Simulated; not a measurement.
**PdPtSe2: one candidate of a structure search**

Where does this trial cell of PdPtSe2 go when cell and atoms are let free?

Method: DFT PBE, scalar-relativistic, plane waves, PAW.

## 1. The system as given

It takes space group P4/mmm (No. 123, tetragonal). Conventional cell: a = 4.582 Å, b = 4.582 Å, c = 3.950 Å, α = 90.00°, β = 90.00°, γ = 90.00°. Around Pd (site symmetry 4/mmm) lie 8 Se at 3.03 Å. Around Pt (site symmetry 4/mmm) lie 4 Se at 2.29 Å. Se (site symmetry mmm) has 2 Pt at 2.29 Å and 4 Pd at 3.03 Å as nearest neighbours.

Coordinates:

```
Pd Pt Se
1.0
     4.58227    0.00000    0.00000
     0.00000    4.58227    0.00000
     0.00000    0.00000    3.95047
Pd Pt Se
1 1 2
Direct
  0.50000 0.50000 0.50000
  0.00000 0.00000 0.00000
  0.50000 0.00000 0.00000
  0.00000 0.50000 0.00000
```

The cell is invented: species swapped into a database cell of CaFeO2 (P4/mmm, No. 123), with Pd on the Ca sites, Pt on the Fe sites and Se on the O sites. The dimensions are guesses.

## 2. A first look at the guess

input.yaml

```yaml
crystal:
  lattice:
    - [4.58227263, 0.0, 0.0]
    - [0.0, 4.58227263, 0.0]
    - [0.0, 0.0, 3.95047147]
  atoms:
    - { symbol: Pd, position: [0.5, 0.5, 0.5] }
    - { symbol: Pt, position: [0.0, 0.0, 0.0] }
    - { symbol: Se, position: [0.5, 0.0, 0.0] }
    - { symbol: Se, position: [0.0, 0.5, 0.0] }
basis:
  ecutwfc: 420
kpoints:
  mp_grid: { grid: [4, 4, 4] }
hamiltonian:
  xc: pbe
scf:
  occupations: { method: gaussian, width: 0.1 }
  lower_state_search: "off"
output:
  forces: true
  stress: true
  eigenvalues: true
```

Launch:

```
$ dft run input.yaml --threads 1 --pin off --max-ram 2560MiB --backend cpu --events-out ev --progress --plain --runs-dir out
```

Output (excerpt; [...] marks lines left out):

```text
[...]
SCF converged after 6 iterations
Free energy (F): -30431.941024 eV
[...]
E sigma→0 (E₀):  -30431.934420 eV
Entropy (-TS):   -0.013209 eV (-3.302 meV/atom)
Fermi energy:    12.537553 eV
[...]
--- Forces (eV/Å), atoms counted from 1 ---
  atom   1  Pd     0.00000000     0.00000000     0.00000000
  atom   2  Pt    -0.00000000     0.00000000     0.00000000
  atom   3  Se    -0.00000000    -0.00000000     0.00000000
  atom   4  Se     0.00000000     0.00000000     0.00000000
[...]
--- Stress (GPa, compression-positive) ---
       22.424967       0.000000       0.000000
        0.000000      22.424967       0.000000
        0.000000       0.000000     -10.138931
  P = ⅓ Tr σ = 11.5703 GPa (115.703 kbar)
--- Band table (eV; the first three rows and the last of 18) ---
[...]
```


The probe gives pressure 11.6 GPa, largest force 0.00 eV/Å, gap on this mesh none (metal). A guess like this is first relaxed loosely on the coarse mesh.

## 3. Spin check on a coarse mesh

input.yaml, as its differences from that of step 2:

```diff
@@ -6,4 +6,4 @@
   atoms:
-    - { symbol: Pd, position: [0.5, 0.5, 0.5] }
-    - { symbol: Pt, position: [0.0, 0.0, 0.0] }
+    - { symbol: Pd, position: [0.5, 0.5, 0.5], spin: 1.0 }
+    - { symbol: Pt, position: [0.0, 0.0, 0.0], spin: 1.0 }
     - { symbol: Se, position: [0.5, 0.0, 0.0] }
@@ -23 +23,4 @@
   eigenvalues: true
+  populations: true
+magnetization:
+  spin_polarized: true
```

Launch:

```
$ dft run input.yaml --threads 1 --pin off --max-ram 2560MiB --backend cpu --events-out ev --progress --plain --runs-dir out
```

Output (excerpt; [...] marks lines left out):

```text
[...]
SCF converged after 17 iterations
Magnetization: -0.0000 μB (34.0000 up, 34.0000 down)
Absolute magnetization: 0.0000 μB (∫|ρ↑−ρ↓|, with the PAW one-centre terms)
Spin contamination: 0.0000 ħ² per cell (⟨S²⟩ above its minimum at these occupations)
[...]
       22.425077       0.000000       0.000000
        0.000000      22.425077       0.000000
        0.000000       0.000000     -10.138919
  P = ⅓ Tr σ = 11.5704 GPa (115.704 kbar)
--- Band table (eV; the first three rows and the last of 36) ---
[...]
--- Löwdin populations: 4 sites ---
  site symbol       q [e]    m [muB]
     0     Pd     17.2886    -0.0000
     1     Pt     17.7171    -0.0000
     2     Se     16.2962    -0.0000
     3     Se     16.2962    -0.0000
  spilling = 0.005912 (of n_electrons = 68.000000)
```


Per atom:

| atom | Löwdin electrons |
| --- | --- |
| Pd1 | 17.29 |
| Pt2 | 17.72 |
| Se3 | 16.30 |
| Se4 | 16.30 |

The Löwdin counts miss 0.40 of the 68 electrons, which the atomic orbitals do not span, so they are no charges.

The same cell is solved with trial moments on Pd and Pt. The largest site moment that stays is 0.00 μB and the cell's total 0.00 μB. The workflow keeps spin only above 0.25 μB on a site, so the next run goes without spin.

## 4. A loose first relaxation

input.yaml, as its differences from that of step 3:

```diff
@@ -6,4 +6,4 @@
   atoms:
-    - { symbol: Pd, position: [0.5, 0.5, 0.5], spin: 1.0 }
-    - { symbol: Pt, position: [0.0, 0.0, 0.0], spin: 1.0 }
+    - { symbol: Pd, position: [0.5, 0.5, 0.5] }
+    - { symbol: Pt, position: [0.0, 0.0, 0.0] }
     - { symbol: Se, position: [0.5, 0.0, 0.0] }
@@ -23,4 +23,6 @@
   eigenvalues: true
-  populations: true
-magnetization:
-  spin_polarized: true
+relax:
+  adjacent_minimum: "off"
+  f_tol: 0.04
+  max_steps: 70
+  cell: { stress_tol: 0.4 }
```

Launch:

```
$ dft run input.yaml --threads 1 --pin off --max-ram 2560MiB --backend cpu --events-out ev --progress --plain --runs-dir out
```

Output:

```text
Warning: RAYON_NUM_THREADS=1 ignored (pool sized by the plan → 1); use --threads N
Engine: dft, aarch64-unknown-linux-gnu
Pseudopotentials: kind: paw
Pseudopotential: Pd, paw, valence charge 18, recommended cutoff 420 eV (normal), Pd.paw
Pseudopotential: Pt, paw, valence charge 18, recommended cutoff 420 eV (normal), Pt.paw
Pseudopotential: Se, paw, valence charge 16, recommended cutoff 420 eV (normal), Se.paw
Functional definition: PBE
  parameter kappa = 0.804
  parameter beta = 0.06672455060314922
  exchange = pbe_x(kappa = kappa, mu = beta*pi^2/3)
  correlation = pbe_c(beta = beta)
Crystal: 4 atoms, lattice volume = 82.949 Å³
Basis set: ecut = 420 eV, 1637 PW (Γ), exchange–correlation on 64×64×54 points (8 copies of the dense FFT grid, shifted against one another)
Bands: 41, of which v1, the nominal top of the filled ones, is band 34 counted from 1 (33 counted from 0)
Symmetry: 16 space group operations
Space group: P4/mmm (ITA 123), of the structure as read, at distance tolerance 4.4e-5 Å
k-points: 18 of 64
Non-local potential: Pd, projectors of the file, l = 0: 2, l = 1: 2, l = 2: 2, l = 3: 1
Non-local potential: Pt, projectors of the file, l = 0: 3, l = 1: 2, l = 2: 2, l = 3: 1
Non-local potential: Se, projectors of the file, l = 0: 2, l = 1: 2, l = 2: 3, l = 3: 1
PAW form: soft (Blöchl's): semilocal exchange-correlation on the pseudo side does not see the compensation charge
PAW one-centre angular grid: Pd, 590 points (default); XC on 64 Gauss nodes
PAW one-centre angular grid: Pt, 590 points (default); XC on 64 Gauss nodes
PAW one-centre angular grid: Se, 590 points (default); XC on 64 Gauss nodes
Initial density: superposition of atomic densities (neutral atoms: chi_scale 0, normalization atom), corrected by the library's trained network
Initial wavefunctions: pseudopotential atomic-orbital guess
Functional: x = pbe(κ = 0.804, μ = 0.2195149727645171), c = pbe(β = 0.06672455060314922)
SCF iter   1: F=—  HF=-30431.982540 eV  |F-HF|=—  |Δ(HF+E_count)|=         —  Δρ=1.43e-2  dr2=3.61e-1  ethr=1.77e-3  ⟨swp⟩=5.7  Hψ=2758  notcnv=0  defer=3
preconditioner: auto → LDOS  [metal: Δε(μ)=0.056 eV  Ē_g=8.988 eV  σ=0.100 eV  W_gap=0.29  n_scr=26 (ndim 8)  ℏωp=23.1 eV  f_vac=0.035  D(μ)=3.01/eV (n_scr^D=26)  β→1.0]
SCF iter   2: F=—  HF=-30431.939170 eV  |F-HF|=—  |Δ(HF+E_count)|=   4.34e-2  Δρ=3.90e-3  dr2=1.28e-2  ethr=5.31e-4  ⟨swp⟩=2.0  Hψ=946  notcnv=0  defer=28
SCF iter   3: F=—  HF=-30431.941420 eV  |F-HF|=—  |Δ(HF+E_count)|=   2.25e-3  Δρ=1.49e-3  dr2=9.18e-4  ethr=1.89e-5  ⟨swp⟩=2.2  Hψ=1013  notcnv=0  defer=28
SCF iter   4: F=—  HF=-30431.941087 eV  |F-HF|=—  |Δ(HF+E_count)|=   3.33e-4  Δρ=1.79e-4  dr2=1.08e-5  ethr=1.35e-6  ⟨swp⟩=2.1  Hψ=1257  notcnv=0  defer=28
SCF iter   5: F=—  HF=-30431.941024 eV  |F-HF|=—  |Δ(HF+E_count)|=   6.32e-5  Δρ=3.76e-5  dr2=7.27e-7  ethr=1.58e-8  ⟨swp⟩=2.0  Hψ=1245  notcnv=0  defer=28
SCF iter   6: F=-30431.941024 eV  HF=-30431.941024 eV  |F-HF|=4.55e-8  |Δ(HF+E_count)|=   2.44e-7  Δρ=8.06e-6  dr2=2.42e-8  ethr=1.47e-10  ⟨swp⟩=8.4  Hψ=3289  notcnv=0
SCF 1 converged in 6 iterations: F = -30431.941024 eV  dr2 = 2.42e-8
relax step   1: F+E_penalty+E_count = -30431.94102432 eV  Δ(F+E_penalty+E_count) = +0.000e0 eV  max|allowed force component| = 3.592e-29 eV/Å  Δτ_max = 0.0000 Å  P = +11.570 GPa  Ω = 82.949 Å³  (6 SCF iters, dr2 threshold 1.00e-7 eV, accepted)
Crystal: 4 atoms, lattice volume = 86.182 Å³
Basis set: ecut = 420 eV, 1657 PW (Γ), exchange–correlation on 64×64×54 points (8 copies of the dense FFT grid, shifted against one another)
Initial density: handed on by an earlier stage of this run
Initial wavefunctions: those handed on with the density
iter 1 solved again at ethr=3.21e-5 eV; its pass at ethr=3.10e-3 eV (dr2=2.19e-2 eV) is discarded
SCF iter   1: F=—  HF=-30432.805428 eV  |F-HF|=—  |Δ(HF+E_count)|=         —  Δρ=5.68e-3  dr2=2.21e-2  ethr=3.21e-5  ⟨swp⟩=2.1  Hψ=4648  notcnv=0
preconditioner: auto → LDOS  [metal: Δε(μ)=0.036 eV  Ē_g=8.584 eV  σ=0.100 eV  W_gap=0.20  n_scr=26 (ndim 8)  ℏωp=22.6 eV  f_vac=0.014  D(μ)=3.95/eV (n_scr^D=30)  β→1.0]
SCF iter   2: F=—  HF=-30432.801432 eV  |F-HF|=—  |Δ(HF+E_count)|=   4.00e-3  Δρ=1.99e-3  dr2=2.50e-3  ethr=3.21e-5  ⟨swp⟩=2.0  Hψ=1236  notcnv=0
SCF iter   3: F=—  HF=-30432.800971 eV  |F-HF|=—  |Δ(HF+E_count)|=   4.61e-4  Δρ=5.29e-4  dr2=3.47e-4  ethr=3.68e-6  ⟨swp⟩=2.0  Hψ=1217  notcnv=0
SCF iter   4: F=—  HF=-30432.800750 eV  |F-HF|=—  |Δ(HF+E_count)|=   2.21e-4  Δρ=2.13e-4  dr2=5.98e-5  ethr=5.11e-7  ⟨swp⟩=2.0  Hψ=1220  notcnv=0
SCF iter   5: F=—  HF=-30432.800745 eV  |F-HF|=—  |Δ(HF+E_count)|=   5.82e-6  Δρ=7.90e-5  dr2=9.44e-6  ethr=8.79e-8  ⟨swp⟩=2.8  Hψ=1305  notcnv=0
SCF iter   6: F=-30432.800743 eV  HF=-30432.800743 eV  |F-HF|=4.37e-8  |Δ(HF+E_count)|=   1.73e-6  Δρ=1.84e-5  dr2=2.14e-7  ethr=5.88e-10  ⟨swp⟩=6.1  Hψ=4114  notcnv=0
SCF 2 converged in 6 iterations: F = -30432.800743 eV  dr2 = 2.14e-7
relax step   2: F+E_penalty+E_count = -30432.80074283 eV  Δ(F+E_penalty+E_count) = -8.597e-1 eV  max|allowed force component| = 1.988e-28 eV/Å  Δτ_max = 0.0000 Å  P = -0.255 GPa  Ω = 86.182 Å³  energy of the carried Pulay correction = -9.711e-4 eV  (6 SCF iters, dr2 threshold 4.00e-7 eV, accepted)
Crystal: 4 atoms, lattice volume = 83.431 Å³
Basis set: ecut = 420 eV, 1583 PW (Γ), exchange–correlation on 64×64×54 points (8 copies of the dense FFT grid, shifted against one another)
iter 1 solved again at ethr=1.63e-5 eV; its pass at ethr=3.10e-3 eV (dr2=1.11e-2 eV) is discarded
SCF iter   1: F=—  HF=-30433.128000 eV  |F-HF|=—  |Δ(HF+E_count)|=         —  Δρ=3.87e-3  dr2=1.11e-2  ethr=1.63e-5  ⟨swp⟩=2.4  Hψ=4757  notcnv=0
preconditioner: auto → Kerker (q_TF=auto, 2.637 Å⁻¹)  [metal: Δε(μ)=0.040 eV  Ē_g=8.646 eV  σ=0.100 eV  W_gap=0.22  n_scr=30 (ndim 8)  ℏωp=23.0 eV  f_vac=0.000  D(μ)=2.94/eV (n_scr^D=18)]
SCF iter   2: F=—  HF=-30433.126865 eV  |F-HF|=—  |Δ(HF+E_count)|=   1.14e-3  Δρ=2.07e-3  dr2=3.21e-3  ethr=1.63e-5  ⟨swp⟩=1.0  Hψ=738  notcnv=0
SCF iter   3: F=—  HF=-30433.126702 eV  |F-HF|=—  |Δ(HF+E_count)|=   1.62e-4  Δρ=5.03e-4  dr2=1.81e-4  ethr=4.72e-6  ⟨swp⟩=2.1  Hψ=1074  notcnv=0
SCF iter   4: F=—  HF=-30433.126683 eV  |F-HF|=—  |Δ(HF+E_count)|=   1.93e-5  Δρ=2.14e-4  dr2=4.88e-5  ethr=2.67e-7  ⟨swp⟩=2.0  Hψ=1275  notcnv=0
SCF iter   5: F=—  HF=-30433.126667 eV  |F-HF|=—  |Δ(HF+E_count)|=   1.64e-5  Δρ=1.06e-4  dr2=9.82e-6  ethr=7.18e-8  ⟨swp⟩=2.2  Hψ=1144  notcnv=0
SCF iter   6: F=—  HF=-30433.126666 eV  |F-HF|=—  |Δ(HF+E_count)|=   6.87e-7  Δρ=5.11e-5  dr2=2.75e-6  ethr=1.44e-8  ⟨swp⟩=2.0  Hψ=1295  notcnv=0
SCF iter   7: F=-30433.126666 eV  HF=-30433.126666 eV  |F-HF|=4.45e-8  |Δ(HF+E_count)|=   2.59e-7  Δρ=1.05e-5  dr2=1.49e-7  ethr=5.88e-10  ⟨swp⟩=5.1  Hψ=3960  notcnv=0
SCF 3 converged in 7 iterations: F = -30433.126666 eV  dr2 = 1.49e-7
relax step   3: F+E_penalty+E_count = -30433.12666559 eV  Δ(F+E_penalty+E_count) = -3.259e-1 eV  max|allowed force component| = 4.930e-29 eV/Å  Δτ_max = 0.0000 Å  P = -1.514 GPa  Ω = 83.431 Å³  energy of the carried Pulay correction = -5.153e-4 eV  (7 SCF iters, dr2 threshold 4.00e-7 eV, accepted)
[... 12 lines left out ...]
relax step   4: F+E_penalty+E_count = -30433.41823136 eV  Δ(F+E_penalty+E_count) = -2.916e-1 eV  max|allowed force component| = 1.006e-29 eV/Å  Δτ_max = 0.0000 Å  P = -1.492 GPa  Ω = 80.095 Å³  energy of the carried Pulay correction = +1.125e-4 eV  (7 SCF iters, dr2 threshold 4.00e-7 eV, accepted)
[... 12 lines left out ...]
relax step   5: F+E_penalty+E_count = -30433.72687869 eV  Δ(F+E_penalty+E_count) = -3.086e-1 eV  max|allowed force component| = 2.110e-29 eV/Å  Δτ_max = 0.0000 Å  P = -0.932 GPa  Ω = 76.692 Å³  energy of the carried Pulay correction = +7.932e-4 eV  (7 SCF iters, dr2 threshold 4.00e-7 eV, accepted)
[... 14 lines left out ...]
relax step   6: F+E_penalty+E_count = -30434.01877943 eV  Δ(F+E_penalty+E_count) = -2.919e-1 eV  max|allowed force component| = 2.810e-29 eV/Å  Δτ_max = 0.0000 Å  P = +0.624 GPa  Ω = 73.334 Å³  energy of the carried Pulay correction = +1.503e-3 eV  (9 SCF iters, dr2 threshold 4.00e-7 eV, accepted)
[... 13 lines left out ...]
relax step   7: F+E_penalty+E_count = -30434.12529186 eV  Δ(F+E_penalty+E_count) = -1.065e-1 eV  max|allowed force component| = 1.649e-28 eV/Å  Δτ_max = 0.0000 Å  P = +3.613 GPa  Ω = 70.539 Å³  energy of the carried Pulay correction = +2.088e-3 eV  (8 SCF iters, dr2 threshold 4.00e-7 eV, accepted)
[... 12 lines left out ...]
relax step   8: F+E_penalty+E_count = -30434.15121055 eV  Δ(F+E_penalty+E_count) = -2.592e-2 eV  max|allowed force component| = 6.350e-29 eV/Å  Δτ_max = 0.0000 Å  P = +0.444 GPa  Ω = 72.410 Å³  energy of the carried Pulay correction = +1.634e-3 eV  (7 SCF iters, dr2 threshold 4.00e-7 eV, accepted)
[... 11 lines left out ...]
relax step   9: F+E_penalty+E_count = -30434.15476497 eV  Δ(F+E_penalty+E_count) = -3.554e-3 eV  max|allowed force component| = 3.856e-29 eV/Å  Δτ_max = 0.0000 Å  P = -0.265 GPa  Ω = 72.713 Å³  energy of the carried Pulay correction = +1.530e-3 eV  (6 SCF iters, dr2 threshold 4.00e-7 eV, accepted)
Basis set: ecut = 420 eV, 1429 PW (Γ), exchange–correlation on 72×72×40 points (8 copies of the dense FFT grid, shifted against one another)
Initial wavefunctions: pseudopotential atomic-orbital guess (no wavefunctions were taken with the density)
iter 1 solved again at ethr=9.39e-8 eV; its pass at ethr=3.10e-3 eV (dr2=6.39e-5 eV) is discarded
SCF iter   1: F=—  HF=-30434.154640 eV  |F-HF|=—  |Δ(HF+E_count)|=         —  Δρ=1.11e-3  dr2=3.61e-5  ethr=9.39e-8  ⟨swp⟩=3.0  Hψ=4290  notcnv=0
preconditioner: auto → Kerker (q_TF=auto, 2.698 Å⁻¹)  [metal: Δε(μ)=0.048 eV  Ē_g=9.077 eV  σ=0.100 eV  W_gap=0.26  n_scr=22 (ndim 8)  ℏωp=24.6 eV  f_vac=0.000  D(μ)=2.83/eV (n_scr^D=22)]
SCF iter   2: F=—  HF=-30434.156761 eV  |F-HF|=—  |Δ(HF+E_count)|=   2.12e-3  Δρ=5.66e-4  dr2=8.91e-6  ethr=5.30e-8  ⟨swp⟩=2.0  Hψ=1208  notcnv=0
SCF iter   3: F=—  HF=-30434.157512 eV  |F-HF|=—  |Δ(HF+E_count)|=   7.50e-4  Δρ=7.78e-5  dr2=4.33e-7  ethr=1.31e-8  ⟨swp⟩=2.0  Hψ=956  notcnv=0
SCF iter   4: F=—  HF=-30434.157518 eV  |F-HF|=—  |Δ(HF+E_count)|=   6.72e-6  Δρ=5.79e-6  dr2=2.55e-8  ethr=6.37e-10  ⟨swp⟩=2.0  Hψ=1190  notcnv=0
SCF iter   5: F=—  HF=-30434.157518 eV  |F-HF|=—  |Δ(HF+E_count)|=   6.06e-9  Δρ=3.18e-6  dr2=1.18e-8  ethr=3.76e-11  ⟨swp⟩=2.1  Hψ=1117  notcnv=0
SCF iter   6: F=-30434.157518 eV  HF=-30434.157518 eV  |F-HF|=1.55e-9  |Δ(HF+E_count)|=   1.00e-8  Δρ=8.26e-7  dr2=1.99e-9  ethr=3.76e-12  ⟨swp⟩=3.0  Hψ=2568  notcnv=0
SCF 10 converged in 6 iterations: F = -30434.157518 eV  dr2 = 1.99e-9
relax step  10: F+E_penalty+E_count = -30434.15751836 eV  Δ(F+E_penalty+E_count) = -2.753e-3 eV  max|allowed force component| = 2.041e-29 eV/Å  Δτ_max = 0.0000 Å  P = -0.126 GPa  Ω = 72.713 Å³  stress off target by 1.66e-1 GPa  SCF on the basis re-selected at this cell (its energy is not comparable with the rows above)  (6 SCF iters)
basis re-selected at this cell: Δ(F+E_penalty+E_count) = -2.753e-3 eV, ΔP = +0.139 GPa vs the last step (what re-selecting the basis moved, of the pressure what is left beyond the Pulay correction that the steps carried, after the strain that the cell walked since its last selection, with what the two solves' SCF thresholds leave and, on support functions, any second-order correction that the steps lacked; it is no measure of the basis error at this ecutwfc). The dense FFT grid was sized anew with the basis: this SCF ran on 36×36×20 points, the steps before it on 32×32×27, so part of this shift can come from that change (see relax.cell in the input reference). This SCF's stress stands 1.66e-1 GPa from its target on what of the cell is left free (relax.cell.stress_tol is 4.00e-1 GPa) and its largest allowed force component is 2.04e-29 eV/Å (relax.f_tol is 4.00e-2 eV/Å): within both
SCF converged after 6 iterations
Free energy (F): -30434.157518 eV
Harris-Foulkes:  -30434.157518 eV  (|F-HF|=1.55e-9)
Internal energy: -30434.143355 eV  (E = F + TS)
E sigma→0 (E₀):  -30434.150437 eV
Entropy (-TS):   -0.014163 eV (-3.541 meV/atom)
Fermi energy:    15.059088 eV
--- Per-component energies (eV) ---
  E_band       = -1063.618076
  E_kinetic    = 1387.645414
  E_local      = -7875.063307  (includes V_loc(G=0)·N_el)
  E_nonlocal   = -767.289420
  E_hartree    = 3544.247402
  E_xc         = -637.546256
  E_vxc        = -709.125758  (∫ρ·V_xc dr)
  E_paw        = -17031.500148  (= ΣΔE_a)
  E_vpaw       = -188.279344  (= ΣTr[D̂ρ^β])
  E_aug_tail   = -0.000839  (compensation charges beyond the density's cutoff)
  E_ewald      = -9054.636201
  E_smearing   = -0.014163  (= −TS)
  E_closure    = 0.000000  (closes the sum)
  Σ components = -30434.157518   (vs F -30434.157518, Δ=0.00e0)
--- Forces (eV/Å), atoms counted from 1 ---
  atom   1  Pd     0.00000000    -0.00000000     0.00000000
  atom   2  Pt     0.00000000     0.00000000     0.00000000
  atom   3  Se     0.00000000    -0.00000000    -0.00000000
  atom   4  Se    -0.00000000    -0.00000000     0.00000000
  max |Σ_I F_I| component: 4.46e-29 eV/Å
--- Stress (GPa, compression-positive) ---
       -0.166125      -0.000000       0.000000
       -0.000000      -0.166125       0.000000
        0.000000       0.000000      -0.046674
  P = ⅓ Tr σ = -0.1263 GPa (-1.263 kbar)
--- Band table (eV; the first three rows and the last of 18) ---
  k-point 0: bands = ["-83.2853", "-68.7277", "-37.6019", "-37.6019", "-37.3200", "-34.5057", "-34.5057", "-34.3659", "-33.4421", "-33.4416", "-33.4278", "-33.4255", "-33.4230", "-33.4230", "-33.4128", "-33.4121", "-33.4016", "-33.4016", "-0.1983", "0.8887", "9.6612", "9.6612", "10.1982", "11.1884", "11.5188", "12.1662", "12.5346", "12.5346", "13.2944", "13.2944", "13.3122", "13.7855", "13.7994", "13.7994", "14.1034", "16.2007", "16.9003", "17.6588", "23.5946", "24.7258", "25.9749"]
  k-point 1: bands = ["-83.2818", "-68.7222", "-37.5941", "-37.5941", "-37.4081", "-34.4992", "-34.4992", "-34.4398", "-33.4383", "-33.4380", "-33.4275", "-33.4258", "-33.4258", "-33.4253", "-33.4051", "-33.4046", "-33.4040", "-33.4040", "0.6306", "1.6653", "9.9345", "9.9345", "10.8464", "11.5572", "11.6751", "11.8493", "11.8493", "12.5806", "13.0166", "13.0166", "13.2901", "13.3066", "13.6663", "14.7004", "14.7335", "14.7335", "14.8676", "17.1999", "23.1589", "23.1589", "23.9148"]
  k-point 2: bands = ["-83.2782", "-68.7166", "-37.5863", "-37.5863", "-37.4952", "-34.5131", "-34.4927", "-34.4927", "-33.4358", "-33.4357", "-33.4287", "-33.4287", "-33.4273", "-33.4251", "-33.4064", "-33.4064", "-33.3962", "-33.3959", "1.8530", "2.7957", "8.4231", "9.5102", "10.2096", "10.2096", "11.1111", "11.1111", "12.0247", "13.0258", "13.0734", "13.0734", "13.1883", "13.9618", "14.3167", "14.7604", "16.3107", "16.3107", "18.7665", "19.4382", "19.8803", "19.8911", "19.8911"]
  k-point 17: bands = ["-83.2783", "-68.7166", "-37.5892", "-37.5892", "-37.4954", "-34.5125", "-34.4919", "-34.4919", "-33.4320", "-33.4320", "-33.4286", "-33.4285", "-33.4260", "-33.4260", "-33.4075", "-33.4072", "-33.3962", "-33.3962", "2.6490", "2.6490", "8.7267", "8.7718", "8.7718", "9.5534", "10.0710", "12.6335", "12.6335", "12.7776", "12.7776", "12.8611", "12.8724", "13.4490", "13.9131", "14.9358", "16.1865", "16.4426", "18.0217", "19.3114", "23.2605", "23.2605", "23.9762"]
--- Relaxed structure (9 steps of the walk, 9 accepted, 1 SCFs on fresh bases) ---
  F+E_penalty+E_count = -30434.15751836 eV   max|allowed force component| = 2.041e-29 eV/Å   (the final SCF, on the basis selected at the relaxed cell)
  cell:  # Å, volume = 72.7131 Å³
    - [5.046181707421093, -1.2141408399534629e-33, 0.0]
    - [-1.2141408399534629e-33, 5.046181707421093, 0.0]
    - [0.0, 0.0, 2.8555292188174017]
  atoms:
    - { symbol: Pd, position: [0.5, 0.5, 0.5000000000000001] }
    - { symbol: Pt, position: [-4.042192076288578e-34, -5.977970759458199e-35, 0.0] }
    - { symbol: Se, position: [0.5, -5.988616790259537e-35, 0.0] }
    - { symbol: Se, position: [2.1821573369618763e-34, 0.5, 0.0] }
```

Hardware: 1 thread of Arm Neoverse V2, shared host; peak memory 0.39 GiB.

The steps of the relaxation:

```csv
step,energy from step 1 (eV/cell),largest force component (eV/Å),pressure (GPa),volume (Å³)
1,0.0000,0.0000,11.57,82.95
2,-0.8597,0.0000,-0.25,86.18
3,-1.1856,0.0000,-1.51,83.43
4,-1.4772,0.0000,-1.49,80.10
5,-1.7859,0.0000,-0.93,76.69
6,-2.0778,0.0000,0.62,73.33
7,-2.1843,0.0000,3.61,70.54
8,-2.2102,0.0000,0.44,72.41
9,-2.2137,0.0000,-0.27,72.71
10,-2.2165,0.0000,-0.13,72.71
```

Step 1 is the start. Step 10 repeats the geometry before it on a plane-wave basis chosen anew for that cell, so its energy need not be comparable with the rows above.

|  | before | after | change |
| --- | --- | --- | --- |
| a (Å) | 4.582 | 5.046 | +10.1 % |
| b (Å) | 4.582 | 5.046 | +10.1 % |
| c (Å) | 3.950 | 2.856 | -27.7 % |
| volume (Å³/atom) | 20.74 | 18.18 | -12.3 % |
| shortest distance (Å) | 2.291 | 2.523 | +10.1 % |
| space group (0.01 Å) | P4/mmm | P4/mmm | same |

The run keeps the 16 symmetry operations of the start, so it could not have lowered the symmetry.

(Continued in part 2 of 3.)
